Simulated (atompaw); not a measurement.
**A PAW (atompaw) potential for Zn, from input to tests**

Do these settings give a usable potential? It is generated, then checked for scattering, ghosts and hardness.

Method: atompaw 4.2.0.5, PBEsol, scalar-relativistic.

### 1 The design

Typed settings, in words:

* element: zinc (Zn, Z = 30)
* type: PAW
* frozen core: [Ar]
* valence charge: 12
* reference configuration: 3d10 4s1 4p0 (charge +1)
* partial waves: 4s (bound): rc 1.70 bohr; 4s channel at 0.65 Ry: rc 1.70 bohr; 4p (bound, empty): rc 2.70 bohr; 4p channel at -0.25 Ry: rc 2.70 bohr; 3d (bound): rc 1.10 bohr; 3d channel at -1.1 Ry: rc 1.10 bohr
* local potential: troulliermartins scheme with l = 3 at 0 Ry, radius 2.40 bohr
* core correction: smooth core density matched at 1.75 bohr
* augmentation charge: sinc compensation charge, radius 2.50 bohr; PAW radius 2.70 bohr; waves and projectors: custom rrkj vanderbiltortho

The nodes and maxima of the atom's own shells, from an earlier all-electron run, set the scale for the radii.

All-electron outer shells of the reference configuration (PBEsol, scalar-relativistic, ld1.x):

```tsv
shell	level (eV)	outermost node (bohr)	outermost maximum (bohr)
3s	-138.59	0.28	0.59
3p	-92.94	0.25	0.59
3d	-19.79	–	0.57
4s	-13.99	0.84	1.99
4p	-7.71	0.92	2.52
```

### 2 The generation run

Zn.input

```
Zn 30
GGA-PBESOL scalarrelativistic loggrid 1500 logderivrange -3 5 201
4 4 3 0 0 0
4 0 1
4 1 0
0 0 0
c
c
c
v
c
c
v
v
2
2.70 2.50 2.40 1.75
y
0.65
n
y
-0.25
n
y
-1.1
n
custom rrkj vanderbiltortho sinc
3 0 troulliermartins
1.70
1.70
2.70
2.70
1.10
1.10
PWSCFOUT
UPFDX 0.0125d0 UPFXMIN -7.d0 UPFZMESH 30.d0
END
```

Started as:

```bash
$ atompaw < Zn.input > Zn.log
```

What the program wrote to the file Zn (summary file):

```text
 Completed calculations for Zn (AE)

 Exchange-correlation type: GGA, Perdew-Burke-Ernzerhof modified (PBEsol)

 Radial integration grid is logarithmic 
 r0 =   2.7940573E-04 h =   8.3821719E-03   n =      1500 rmax =   8.0000000E+01

 Scalar relativistic calculation

 AEatom converged in  35 iterations
   nz     =  30.00
   delta  =       4.844966711685E-18

 All Electron Orbital energies:         
  n  l      occupancy      energy
  1  0      2.0000000E+00 -7.0021822E+02
  2  0      2.0000000E+00 -8.5757061E+01
  3  0      2.0000000E+00 -1.0186579E+01
  4  0      1.0000000E+00 -1.0279189E+00
  2  1      6.0000000E+00 -7.4453275E+01
  3  1      6.0000000E+00 -6.8311832E+00
  4  1      0.0000000E+00 -5.6660157E-01
  3  2      1.0000000E+01 -1.4547326E+00

 Total energy
   Total                    :    -3588.47407745157670

 ---
 Completed calculations for Zn (SC)

 Exchange-correlation type: GGA, Perdew-Burke-Ernzerhof modified (PBEsol)

 Radial integration grid is logarithmic 
 r0 =   2.7940573E-04 h =   8.3821719E-03   n =      1500 rmax =   8.0000000E+01

 Scalar relativistic calculation

 SCatom converged in   1 iterations
   nz     =  30.00
   delta  =       1.013071257127E-17

 Valence Electron Orbital energies:         
  n  l      occupancy      energy
   4  0      1.0000000E+00 -1.0279189E+00
   4  1      0.0000000E+00 -5.6660157E-01
   3  2      1.0000000E+01 -1.4547326E+00

 Total energy
   Total                    :    -3588.47407745542296
   Valence                  :     -240.23073683559210

 PAW parameters: 
       lmax =            2
         rc =    2.7061566657030491     
        irc =         1096
   rc_shape =    2.5094956231593568     
    rc_vloc =    2.4064825555216163     
    rc_core =    1.7499725042106897     
   Vloc: Norm-conserving Troullier-Martins with l= 3;e=   0.0000E+00
   Projector type: RRKJ pseudization + Vanderbilt ortho.
   Sinc^2 compensation charge shape zeroed at   2.5095E+00

 Number of basis functions     6
 No.   n  nodes  l      Energy         Cp coeff         Occ
  1    4    3    0   -0.1027919E+01  0.1867391E+03  0.1000000E+01
  2  999    4    0    0.6500000E+00  0.1089537E+02  0.0000000E+00
  3    4    2    1   -0.5666016E+00  0.1383840E+04  0.0000000E+00
  4  999    3    1   -0.2500000E+00  0.2754340E+03  0.0000000E+00
  5    3    0    2   -0.1454733E+01  0.4137561E+03  0.1000000E+02
  6  999    1    2   -0.1100000E+01  0.3065846E+03  0.0000000E+00

 Eigenvalues of overlap operator (in the basis of projectors):
    1        2.42312804E-01
    2        4.03833190E-01
    3        2.43515201E+00
    4        5.93367706E+02
    5        9.49507122E+02
    6        3.23516924E+03

 Orbital leakage outside PAW augmentation regions
   orb  is_core?  %out_of_sphere
   1 0    T          -0.00
   2 0    T          -0.00
   3 0    T           0.00
   4 0    F          31.45
   2 1    T           0.00
   3 1    T           0.01
   4 1    F          58.29
   3 2    F           0.95

 Summary of PAW energies
   Total valence energy     :   -240.23073785046415
   Smooth energy            :     50.40593510129457
   One center               :   -290.63667295175873
   Smooth kinetic           :     77.95356291812826
   Vloc energy              :    -18.57926392403987
   Smooth exch-corr         :    -10.40022837072629
   One-center xc            :   -129.31607091733753
```

Run time: 2.8 s. Hardware: 1 thread of Intel Xeon 6975P-C, shared host.

Partial waves on a coarse radial grid (AE all-electron, PS pseudo):

```csv
r (bohr),4p AE,4p PS,4s AE,4s PS
0.104,0.1337,0.0037,0.1306,0.0141
0.208,0.0544,0.0147,0.1342,0.0302
0.312,-0.1001,0.0327,-0.0970,0.0503
0.415,-0.2009,0.0567,-0.2667,0.0757
0.519,-0.2299,0.0867,-0.3125,0.1080
0.623,-0.2032,0.1213,-0.2596,0.1474
0.727,-0.1431,0.1597,-0.1505,0.1939
0.831,-0.0664,0.2008,-0.0180,0.2467
0.935,0.0160,0.2434,0.1172,0.3045
1.038,0.0969,0.2860,0.2424,0.3649
1.142,0.1743,0.3285,0.3543,0.4270
1.246,0.2454,0.3694,0.4494,0.4877
1.350,0.3095,0.4081,0.5276,0.5445
1.454,0.3663,0.4438,0.5897,0.5954
1.558,0.4158,0.4760,0.6370,0.6381
1.662,0.4585,0.5045,0.6712,0.6713
1.765,0.4942,0.5288,0.6938,0.6938
1.869,0.5242,0.5495,0.7067,0.7067
1.973,0.5486,0.5663,0.7111,0.7111
2.077,0.5678,0.5796,0.7083,0.7083
2.181,0.5822,0.5895,0.6996,0.6996
2.285,0.5924,0.5963,0.6861,0.6861
2.388,0.5985,0.6003,0.6687,0.6687
2.492,0.6013,0.6019,0.6481,0.6481
2.596,0.6009,0.6010,0.6251,0.6251
2.700,0.5977,0.5977,0.6003,0.6003
```

### 3 Logarithmic derivatives

Taken from the files of the generation run. The phase is arctan(r·u′/u) with u = r·R, unwrapped, with energies in Ry. A pole is an energy at which the radial function vanishes at the test radius. The pseudo phase is shifted by a multiple of π to meet the all-electron one at the reference energy. Levels narrower than the energy grid can be missing from the poles. The last column is the largest difference on the grid between −1 and +1 Ry.

```tsv
channel	radius (bohr)	reference (Ry)	poles AE	poles PS	window around the reference with phases within 0.05 rad (Ry)	largest difference near zero (rad)
s	2.71	-1.03	0.01	0.01, 2.88	below 2.4	0.000
p	2.71	-0.57	1.02	1.01	below 2.8	0.000
d	2.71	-1.45	-1.41, 2.87	-1.41, 2.91	below 4.9	0.007
```

Phases (rad) along the scan:

```
E (Ry)    d AE    d PS    p AE    p PS
 -3.00   1.344   1.344   1.310   1.310
 -2.52   1.318   1.318   1.273   1.272
 -2.04   1.273   1.273   1.213   1.213
 -1.56   0.966   0.966   1.104   1.104
 -1.08  -1.849  -1.849   0.839   0.839
 -0.60  -1.962  -1.962  -0.095  -0.095
 -0.12  -2.130  -2.130  -1.115  -1.115
  0.36  -2.547  -2.545  -1.413  -1.413
  0.84  -3.596  -3.589  -1.539  -1.539
  1.32  -4.276  -4.271  -1.617  -1.618
  1.80  -4.513  -4.509  -1.681  -1.685
  2.28  -4.627  -4.623  -1.749  -1.760
  2.76  -4.699  -4.694  -1.840  -1.876
  3.24  -4.755  -4.749  -2.003  -2.162
  3.72  -4.808  -4.798  -2.425  -3.373
  4.20  -4.869  -4.852  -3.546  -4.320
  4.68  -4.955  -4.923  -4.216  -4.546
```

### 4 Cutoff and ghost test in a Bessel basis

A separate test, outside the generator: the pseudo-atom's Hamiltonian at the reference potential is diagonalised in spherical Bessel functions j_l(qr) that vanish at 20 bohr, with q² up to the cutoff.

All-electron valence levels (Ry): 4s -1.0279, 4p -0.5666, 3d -1.4547. The lowest levels of each channel (Ry) by cutoff; the last column sums, over occupied levels, occupation times the distance from the level at 400 Ry. A positive value at high cutoff is not a bound level.

```
cutoff (Ry)     s #1     p #1     d #1     f #1  Σ f·Δε (mRy)
          8  -1.0175  -0.5662  -0.1964  -0.0492       12593.2
         21  -1.0277  -0.5666  -0.2661  -0.0492       11886.2
         45  -1.0279  -0.5666  -1.0984  -0.0492        3562.6
         80  -1.0279  -0.5666  -1.4498  -0.0492          49.1
        120  -1.0279  -0.5666  -1.4538  -0.0492           8.9
        140  -1.0279  -0.5666  -1.4544  -0.0492           2.4
        200  -1.0279  -0.5666  -1.4546  -0.0492           0.7
        260  -1.0279  -0.5666  -1.4547  -0.0492           0.2
        400  -1.0279  -0.5666  -1.4547  -0.0492           0.0
```

The sum stays within 10 mRy from 120 Ry and within 1 mRy from 200 Ry. The sum leaves out empty levels, which can need more. Ghost test: no level below the all-electron spectrum of its channel (s, p, d, f tested).

### 5 Summary of results

| quantity | value |
| --- | --- |
| cutoffs for 10 and 1 mRy, occupied levels | 120 Ry and 200 Ry |
| bound ghosts | none found |
| largest phase difference near zero energy, channels read | 0.007 rad |
| lowest eigenvalue of the overlap (Bessel basis) | 0.496 (s) |
| share of valence orbitals outside the PAW sphere | 4s 31 %, 4p 58 %, 3d 1 % |
| UPF file | written |

In words: The potential is hard: the looser tolerance needs 120 Ry. The slowest occupied level is 3d: taken alone it needs 120 Ry to come within 1 mRy, against 15 Ry for 4s. It is free of bound ghosts as far as tested. Near zero energy the phases of the channels with partial waves agree within 0.007 rad.
